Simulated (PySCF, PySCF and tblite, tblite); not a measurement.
# nido-B6H10 (CN for H, site c on B) (CH9B6N): a path driven as a shift of bonds, and NMR exchange

Aim: the barrier and rate of a shift of bonds in nido-B6H10 (CN for H, site c on B) (CH9B6N), and what it does to NMR lines.

Computed with tblite 0.8.0 (tight binding) and PySCF 2.14.0 (DFT, with response routines of our own); each step states its level. Atoms count from 0 throughout.

## Step 1: The starting structure

17 atoms, charge 0, multiplicity 1; geometry from: force field or distance geometry start.

Bonds of the start (Å): B0–B1 1.77, B0–B4 1.86, B0–B5 1.60, B0–H13 1.34, B0–H6 1.17, B1–B3 1.84, B1–B4 1.76, B1–H13 1.30, B1–H14 1.40, B1–H7 1.18, B2–B3 1.83, B2–B4 1.76, B2–B5 1.77, B2–H15 1.41, B2–H16 1.33, B2–H8 1.17, B3–B4 1.77, B3–H14 1.28, B3–H15 1.26, B3–H9 1.18, B4–B5 1.87, B4–H10 1.17, B5–C11 1.52, B5–H16 1.33 and more.

## Step 2: GFN2-xTB relaxation, start minimum

Job settings and geometry (Å):

```
{"job": {"xc": "GFN2-xTB", "basis": "xTB", "kind": "relax"}, "charge": 0, "multiplicity": 1}
B     -0.971500    -1.141600     0.156000
B     -1.145700     0.299900     1.160500
B      0.931700     0.676400    -0.758900
B      0.071300     1.559300     0.588000
B      0.496100    -0.155100     0.733400
B      0.164700    -0.903400    -0.947200
H     -1.398200    -2.149300     0.574900
H     -1.638400     0.332600     2.234400
H      1.981500     0.984800    -1.173600
H      0.550200     2.381800     1.277500
H      1.286600    -0.590700     1.472200
C      0.957700    -1.970600    -1.681800
N      1.515500    -2.783800    -2.260600
H     -1.921300    -0.201300     0.245700
H     -1.205300     1.611200     0.687500
H      0.192500     1.869300    -0.623700
H      0.125700     0.192500    -1.694200
```

Command:

```console
$ OMP_NUM_THREADS=1 python ens_run.py task.json out
```

This one command runs the whole study; its stages follow in the order run.

Log:

```text
step      E/eV     max force
  0    -460.77950    1.056
  1    -460.75878    2.745
  2    -460.78811    0.175
  3    -460.78900    0.075
  4    -460.78977    0.071
  5    -460.78997    0.045
  6    -460.79017    0.037
  7    -460.79029    0.034
  8    -460.79037    0.023
  9    -460.79041    0.014
 10    -460.79043    0.013
 11    -460.79045    0.014
 12    -460.79047    0.010
 13    -460.79048    0.008
 14    -460.79048    0.007
 15    -460.79049    0.006
 16    -460.79049    0.005
 17    -460.79049    0.004
 18    -460.79050    0.004
 19    -460.79050    0.003
 20    -460.79050    0.002
```

Relaxing gained 0.011 eV and moved the atoms by 0.01 Å on average (rms).

## Step 3: Relaxed scan, to the middle

Job settings and geometry (Å):

```
{"job": {"xc": "GFN2-xTB", "basis": "xTB", "coordinate": [["d", [13, 1], 1], ["d", [6, 1], -1]], "kind": "drive"}, "charge": 0, "multiplicity": 1}
B     -0.981397    -1.136780     0.156599
B     -1.142369     0.297544     1.169518
B      0.924437     0.681370    -0.760717
B      0.073776     1.551520     0.597964
B      0.496012    -0.153002     0.727038
B      0.169775    -0.901024    -0.943636
H     -1.398431    -2.151432     0.579501
H     -1.645663     0.331010     2.229494
H      1.979324     0.989183    -1.172152
H      0.554507     2.382697     1.275033
H      1.287119    -0.589756     1.475705
C      0.960320    -1.967888    -1.680765
N      1.518265    -2.787982    -2.266165
H     -1.927623    -0.198143     0.249288
H     -1.201256     1.603408     0.684500
H      0.198482     1.869937    -0.634437
H      0.127733     0.191369    -1.696669
```

Log:

```text
point  coordinate     E/eV
  0     -1.085     -460.77013
  1     -0.938     -460.71826
  2     -0.781     -460.65994
  3     -0.619     -460.62532
  4     -0.463     -460.61113
  5     -0.312     -460.59798
  6     -0.166     -460.57118
  7     -0.022     -460.52286
```

The highest point is number 7, 5.7 kcal/mol above the first.

## Step 4: Relaxed scan, from the middle, back

Job settings and geometry (Å):

```
{"job": {"xc": "GFN2-xTB", "basis": "xTB", "coordinate": [["d", [13, 1], 1], ["d", [6, 1], -1]], "kind": "drive"}, "charge": 0, "multiplicity": 1}
B     -1.138718    -0.955740     0.229164
B     -1.033488     0.283985     1.363281
B      0.862990     0.779545    -0.809714
B      0.032310     1.552947     0.701599
B      0.512684    -0.158662     0.683430
B      0.257059    -0.885454    -0.822080
H     -1.427424    -1.995860     0.682252
H     -1.413694     0.338260     2.469683
H      1.925788     1.124368    -1.175970
H      0.567284     2.420441     1.287655
H      1.280313    -0.668670     1.412288
C      0.891221    -2.008596    -1.597870
N      1.365789    -2.881083    -2.182298
H     -1.823768    -0.605917    -0.709614
H     -1.219141     1.588456     0.815875
H      0.122341     1.831170    -0.601263
H      0.195505     0.247206    -1.736614
```

Log:

```text
point  coordinate     E/eV
  0     -0.183     -460.57629
  1     -0.328     -460.60020
  2     -0.476     -460.61235
  3     -0.630     -460.62657
  4     -0.789     -460.66170
  5     -0.944     -460.72025
  6     -1.087     -460.77010
  7     -1.225     -460.78940
```

## Step 5: Relaxed scan, from the middle, on

job is that of step 4.

Log:

```text
point  coordinate     E/eV
  0      0.124     -460.62711
  1      0.272     -460.58345
  2      0.426     -460.52136
  3      0.585     -460.46665
  4      0.740     -460.41564
  5      0.892     -460.35637
  6      1.043     -460.28484
  7      1.208     -460.33865
```

The highest point is number 6, 7.9 kcal/mol above the first.

## Step 6: Nudged elastic band, leg 1

Job settings and geometry (Å):

```
{"job": {"xc": "GFN2-xTB", "basis": "xTB", "kind": "neb"}, "charge": 0, "multiplicity": 1}
B     -0.987495    -1.136380     0.157862
B     -1.148149     0.298860     1.169793
B      0.920137     0.680187    -0.758737
B      0.068926     1.551829     0.598226
B      0.489962    -0.152715     0.729336
B      0.165165    -0.902120    -0.941108
H     -1.405882    -2.150332     0.581119
H     -1.652319     0.334115     2.229274
H      1.975613     0.986632    -1.169530
H      0.549998     2.383423     1.274472
H      1.280043    -0.589465     1.478952
C      0.958346    -1.969174    -1.675297
N      1.519905    -2.788580    -2.258222
H     -1.932911    -0.196666     0.249393
H     -1.205885     1.605032     0.683702
H      0.194830     1.868821    -0.634603
H      0.123808     0.189322    -1.695031
```

Log:

```text
image   E - E0 / eV
  0       0.0000
  1       0.1059
  2       0.1756
  3       0.2047
  4       0.2502
  5       0.1662
  6       0.1483
```

The highest point is number 4, 5.8 kcal/mol above the first.

## Step 7: Saddle search, leg 1

Job settings and geometry (Å):

```
{"job": {"xc": "GFN2-xTB", "basis": "xTB", "kind": "saddle"}, "charge": 0, "multiplicity": 1}
B     -1.110624    -0.994533     0.319841
B     -1.089181     0.301741     1.328715
B      0.872419     0.802510    -0.791248
B      0.035300     1.536466     0.711314
B      0.546666    -0.149014     0.693182
B      0.216923    -0.859145    -0.809290
H     -1.410735    -2.084987     0.658522
H     -1.457323     0.397119     2.439895
H      1.943295     1.119759    -1.157453
H      0.520277     2.413234     1.325571
H      1.347739    -0.611119     1.415545
C      0.789698    -2.005127    -1.603578
N      1.226848    -2.896351    -2.187380
H     -1.554248    -0.671854    -0.767822
H     -1.239631     1.547903     0.749825
H      0.156940     1.860392    -0.596151
H      0.205636     0.293004    -1.729488
```

Log:

```text
step      E/eV     max force
  0    -460.54031   0.0293
  1    -460.54408   0.2649
  2    -460.54315   0.0807
  3    -460.54194   0.0227
  4    -460.54311   0.0321
  5    -460.54386   0.0473
  6    -460.54440   0.0339
  7    -460.54517   0.0344
  8    -460.54653   0.0375
  9    -460.54871   0.0483
 10    -460.55169   0.0525
 11    -460.55414   0.0462
 12    -460.55796   0.0377
 13    -460.56132   0.0579
 14    -460.56237   0.0832
 15    -460.56240   0.0190
 16    -460.56234   0.0030
lowest wavenumbers (cm-1): -192.6 113.5 122.7 258.0 272.3 281.1
```

Point group C1; 1 imaginary mode, 193i cm⁻¹, carried by H13, H16. It was not shown to link both ends.

## Step 8: Saddle search, leg 1

Job settings and geometry (Å):

```
{"job": {"xc": "GFN2-xTB", "basis": "xTB", "kind": "saddle"}, "charge": 0, "multiplicity": 1}
B     -1.136192    -0.956117     0.228587
B     -1.030962     0.283609     1.362704
B      0.865516     0.779169    -0.810291
B      0.034837     1.552571     0.701022
B      0.515211    -0.159038     0.682854
B      0.259585    -0.885831    -0.822657
H     -1.424897    -1.996236     0.681675
H     -1.411168     0.337884     2.469106
H      1.928315     1.123992    -1.176547
H      0.569810     2.420064     1.287079
H      1.282839    -0.669046     1.411711
C      0.893747    -2.008973    -1.598446
N      1.368316    -2.881459    -2.182874
H     -1.821241    -0.606293    -0.710191
H     -1.216615     1.588080     0.815298
H      0.124867     1.830794    -0.601840
H      0.198031     0.246830    -1.737190
```

Log:

```text
step      E/eV     max force
  0    -460.52286   0.4322
  1    -460.57026   0.2678
  2    -460.58520   0.4553
  3    -460.58114   0.1829
  4    -460.58828   0.1360
  5    -460.58392   0.2355
  6    -460.58853   0.0771
  7    -460.58483   0.0977
  8    -460.58051   0.0700
  9    -460.57438   0.0817
 10    -460.56764   0.0815
 11    -460.55863   0.0833
 12    -460.54918   0.1069
 13    -460.54089   0.1509
 14    -460.55224   0.1713
 15    -460.55773   0.2128
 16    -460.56238   0.0678
 17    -460.56244   0.0272
 18    -460.56232   0.0130
 19    -460.56232   0.0066
 20    -460.56234   0.0017
lowest wavenumbers (cm-1): -193.1 113.3 122.5 257.8 272.2 281.0
```

Point group C1; 1 imaginary mode, 193i cm⁻¹, carried by H13, H16. It was not shown to link both ends.

## Step 9: Nudged elastic band, leg 2

Job settings and geometry (Å):

```
{"job": {"xc": "GFN2-xTB", "basis": "xTB", "kind": "neb"}, "charge": 0, "multiplicity": 1}
B     -1.106971    -0.993310     0.440581
B     -1.121995     0.338556     1.337869
B      0.871949     0.832526    -0.749455
B      0.044494     1.519460     0.737426
B      0.553648    -0.152509     0.682710
B      0.067920    -0.816127    -0.864686
H     -1.423977    -2.089912     0.724026
H     -1.464189     0.466400     2.456227
H      1.961349     1.082803    -1.111117
H      0.487554     2.419271     1.346923
H      1.393557    -0.617060     1.358212
C      0.678036    -1.976804    -1.634257
N      1.129029    -2.860421    -2.216126
H     -1.239154    -0.826283    -0.888711
H     -1.260076     1.509833     0.704611
H      0.187910     1.894866    -0.627108
H      0.210383     0.305674    -1.710655
```

Log:

```text
image   E - E0 / eV
  0       0.0000
  1      -0.0595
  2       0.0611
  3       0.1356
  4       0.2294
  5       0.0339
  6      -0.0718
```

The run did not converge, so its numbers are no properties of the molecule.

## Step 10: Saddle search, leg 2

Job settings and geometry (Å):

```
{"job": {"xc": "GFN2-xTB", "basis": "xTB", "kind": "saddle"}, "charge": 0, "multiplicity": 1}
B     -1.145208    -0.904371     0.568513
B     -1.045935     0.384811     1.510480
B      0.761230     0.874536    -0.792098
B      0.106257     1.503988     0.777036
B      0.449150    -0.197592     0.590037
B     -0.229894    -0.922263    -1.009457
H     -1.675933    -1.901757     0.805423
H     -1.271839     0.469421     2.660257
H      1.865269     1.113205    -1.118583
H      0.683426     2.348107     1.351862
H      1.337484    -0.805815     1.059717
C      0.804644    -1.954746    -1.470144
N      1.555856    -2.749804    -1.821151
H     -1.219462    -1.082245    -1.681776
H     -1.209132     1.544981     0.913810
H      0.083173     1.928405    -0.611915
H      0.150914     0.351139    -1.732012
```

Log:

```text
step      E/eV     max force
  0    -460.28484   0.5177
  1    -460.35168   0.4096
  2    -460.39907   0.3542
  3    -460.43549   0.3083
  4    -460.46468   0.2989
  5    -460.45151   0.6177
  6    -460.47857   0.2306
  7    -460.49898   0.2083
  8    -460.53133   0.2262
  9    -460.54342   0.2216
 10    -460.50489   0.4787
 11    -460.53072   0.2102
 12    -460.51230   0.1967
 13    -460.48151   0.2699
 14    -460.47662   0.2748
 15    -460.48608   0.2324
 16    -460.50905   0.2327
 17    -460.53893   0.2646
 18    -460.58291   0.2384
 19    -460.60089   0.1905
 20    -460.61127   0.3327
 21    -460.61325   0.1495
 22    -460.62459   0.2186
 23    -460.63107   0.3415
 24    -460.63613   0.2095
 25    -460.63872   0.5671
 26    -460.63839   0.1380
 27    -460.64042   0.1460
 28    -460.64113   0.0792
 29    -460.64118   0.0178
 30    -460.64118   0.0134
 31    -460.64118   0.0000
lowest wavenumbers (cm-1): -253.1 118.5 128.9 296.5 302.8 348.8
```

Point group C1; 1 imaginary mode, 253i cm⁻¹, carried by H16, B5, B2. Steps downhill from it reached both ends.

## Step 11: DFT refinement, start: PBE0-D3(BJ)/def2-SVP

Job settings and geometry (Å):

```
{"job": {"xc": "PBE0", "basis": "def2-SVP", "kind": "refine"}, "charge": 0, "multiplicity": 1}
B     -0.981397    -1.136780     0.156599
B     -1.142369     0.297544     1.169518
B      0.924437     0.681370    -0.760717
B      0.073776     1.551520     0.597964
B      0.496012    -0.153002     0.727038
B      0.169775    -0.901024    -0.943636
H     -1.398431    -2.151432     0.579501
H     -1.645663     0.331010     2.229494
H      1.979324     0.989183    -1.172152
H      0.554507     2.382697     1.275033
H      1.287119    -0.589756     1.475705
C      0.960320    -1.967888    -1.680765
N      1.518265    -2.787982    -2.266165
H     -1.927623    -0.198143     0.249288
H     -1.201256     1.603408     0.684500
H      0.198482     1.869937    -0.634437
H      0.127733     0.191369    -1.696669
```

Log:

```text
step      E/eV     max force
  0     -6717.81538   1.4564
  1     -6717.98722   0.7624
  2     -6717.95544   0.9987
  3     -6718.01466   0.4254
  4     -6718.02039   0.2680
  5     -6718.02893   0.0382
  6     -6718.02905   0.0278
  7     -6718.02915   0.0140
```

It took 2.2 min on 1 thread of Arm Neoverse V1, shared host; peak memory 0.62 GiB.

The energy fell by 0.214 eV, and the atoms moved 0.07 Å (root mean square).

**DFT refinement, saddle of leg 1: PBE0-D3(BJ)/def2-SVP**

Job settings and geometry (Å):

```
{"job": {"xc": "PBE0", "basis": "def2-SVP", "kind": "refine"}, "charge": 0, "multiplicity": 1}
B     -1.086430    -1.038267     0.320213
B     -1.057327     0.306709     1.341028
B      0.881235     0.726280    -0.883129
B     -0.005105     1.555868     0.682382
B      0.521066    -0.144689     0.710002
B      0.283478    -0.977014    -0.706195
H     -1.419687    -2.097085     0.723379
H     -1.461005     0.410603     2.437140
H      1.995719     1.047003    -1.085930
H      0.448852     2.432390     1.321809
H      1.350720    -0.560635     1.431220
C      0.828106    -2.035132    -1.615362
N      1.219488    -2.870456    -2.306939
H     -1.706372    -0.622709    -0.622692
H     -1.277413     1.527932     0.703367
H      0.208138     1.835375    -0.549255
H      0.276537     0.503828    -1.901039
```

Log:

```text
step      E/eV     max force
  0     -6716.66561   1.9384
  1     -6717.06280   1.1720
  2     -6717.28061   0.8226
  3     -6717.39371   0.8480
  4     -6717.44928   0.3546
  5     -6717.48080   0.4112
  6     -6717.46976   1.1085
  7     -6717.49132   0.2837
  8     -6717.50459   0.4866
  9     -6717.50304   0.1599
 10     -6717.51210   0.2989
 11     -6717.50728   0.1129
 12     -6717.51241   0.0954
 13     -6717.51758   0.1771
 14     -6717.51448   0.0824
 15     -6717.51677   0.1478
 16     -6717.51527   0.0730
 17     -6717.51661   0.0664
 18     -6717.51842   0.0709
 19     -6717.52018   0.0762
 20     -6717.52138   0.0656
 21     -6717.52328   0.0805
 22     -6717.52518   0.0641
 23     -6717.52722   0.0615
 24     -6717.52945   0.0342
```

Wall time 7.2 min (1 thread of Arm Neoverse V1, shared host); peak memory 0.63 GiB.

**What went wrong.** The run ended before it met its thresholds. Numbers from the part that failed are no properties of the molecule.

## Step 12: Shieldings, start: PBE0/pcSseg-1 in cyclohexane

Job settings and geometry (Å):

```
{"job": {"kind": "nmr", "xc": "PBE0", "basis": "pcSseg-1", "solvent": "cyclohexane", "pop": false}, "charge": 0, "multiplicity": 1}
B     -0.981397    -1.136780     0.156599
B     -1.142369     0.297544     1.169518
B      0.924437     0.681370    -0.760717
B      0.073776     1.551520     0.597964
B      0.496012    -0.153002     0.727038
B      0.169775    -0.901024    -0.943636
H     -1.398431    -2.151432     0.579501
H     -1.645663     0.331010     2.229494
H      1.979324     0.989183    -1.172152
H      0.554507     2.382697     1.275033
H      1.287119    -0.589756     1.475705
C      0.960320    -1.967888    -1.680765
N      1.518265    -2.787982    -2.266165
H     -1.927623    -0.198143     0.249288
H     -1.201256     1.603408     0.684500
H      0.198482     1.869937    -0.634437
H      0.127733     0.191369    -1.696669
```

Log:

```text
coarse grid: 14248 points
cycle   1  E = -246.9158910053  dE =  1.444e+00  |g| = 4.346e-01  |ddm| = 3.802e+00
cycle   2  E = -246.8807169607  dE =  3.517e-02  |g| = 6.141e-01  |ddm| = 1.200e+00
cycle   3  E = -246.9705048452  dE = -8.979e-02  |g| = 1.671e-01  |ddm| = 6.201e-01
cycle   4  E = -246.9763518937  dE = -5.847e-03  |g| = 5.588e-02  |ddm| = 1.665e-01
cycle   5  E = -246.9771183228  dE = -7.664e-04  |g| = 1.050e-02  |ddm| = 5.814e-02
cycle   6  E = -246.9771491028  dE = -3.078e-05  |g| = 2.277e-03  |ddm| = 1.471e-02
cycle   7  E = -246.9771506075  dE = -1.505e-06  |g| = 7.715e-04  |ddm| = 3.439e-03
final grid: 137800 points
cycle   8  E = -247.0103023077  dE = -4.723e-05  |g| = 7.319e-03  |ddm| = 5.571e-02
cycle   9  E = -247.0102987999  dE =  3.508e-06  |g| = 8.167e-03  |ddm| = 1.643e-02
cycle  10  E = -247.0103189129  dE = -2.011e-05  |g| = 7.279e-04  |ddm| = 8.617e-03
cycle  11  E = -247.0103190605  dE = -1.476e-07  |g| = 1.778e-04  |ddm| = 1.056e-03
cycle  12  E = -247.0103190620  dE = -1.470e-09  |g| = 1.671e-04  |ddm| = 2.298e-04
cycle  13  E = -247.0103190679  dE = -5.923e-09  |g| = 2.755e-05  |ddm| = 1.205e-04
cycle  14  E = -247.0103190681  dE = -1.904e-10  |g| = 8.721e-06  |ddm| = 3.666e-05
converged SCF energy = -247.0103190681

GIAO shielding tensors (ppm)
atom      isotropic    diamagn.    paramagn.     s11        s22        s33       span
  0 B       76.743     199.310    -122.567     28.953     64.239    137.038    108.085
  1 B       85.297     201.576    -116.279     45.824     84.817    125.251     79.427
  2 B       83.063     201.400    -118.337     40.355     82.344    126.489     86.134
  3 B      117.167     200.533     -83.366    104.929    112.249    134.322     29.393
  4 B      156.631     206.463     -49.832    145.014    151.142    173.736     28.721
  5 B       89.141     197.079    -107.937     41.255     87.509    138.660     97.405
  6 H       26.286      30.036      -3.750     23.803     26.698     28.357      4.553
  7 H       26.595      29.164      -2.568     22.801     25.682     31.303      8.501
  8 H       26.327      29.724      -3.396     22.421     25.898     30.664      8.243
  9 H       28.338      29.125      -0.787     24.066     25.843     35.106     11.040
 10 H       32.305      30.571       1.734     26.397     27.105     43.413     17.016
 11 C       55.251     260.893    -205.643    -68.054    -60.050    293.855    361.909
 12 N      -90.393     339.497    -429.889   -261.037   -236.651    226.510    487.547
 13 H       33.892      31.166       2.726     26.369     35.638     39.668     13.300
 14 H       32.347      30.148       2.199     28.280     33.355     35.407      7.127
 15 H       32.036      30.448       1.588     28.225     32.944     34.939      6.714
 16 H       33.591      31.030       2.561     25.853     35.298     39.622     13.768
```

Run time: 25 s. Hardware: 1 thread of Arm Neoverse V1, shared host; peak memory 0.98 GiB.

In short: HOMO -7.86 eV, LUMO -1.95 eV; dipole 6.95 D.

(Continued in part 2 of 3.)
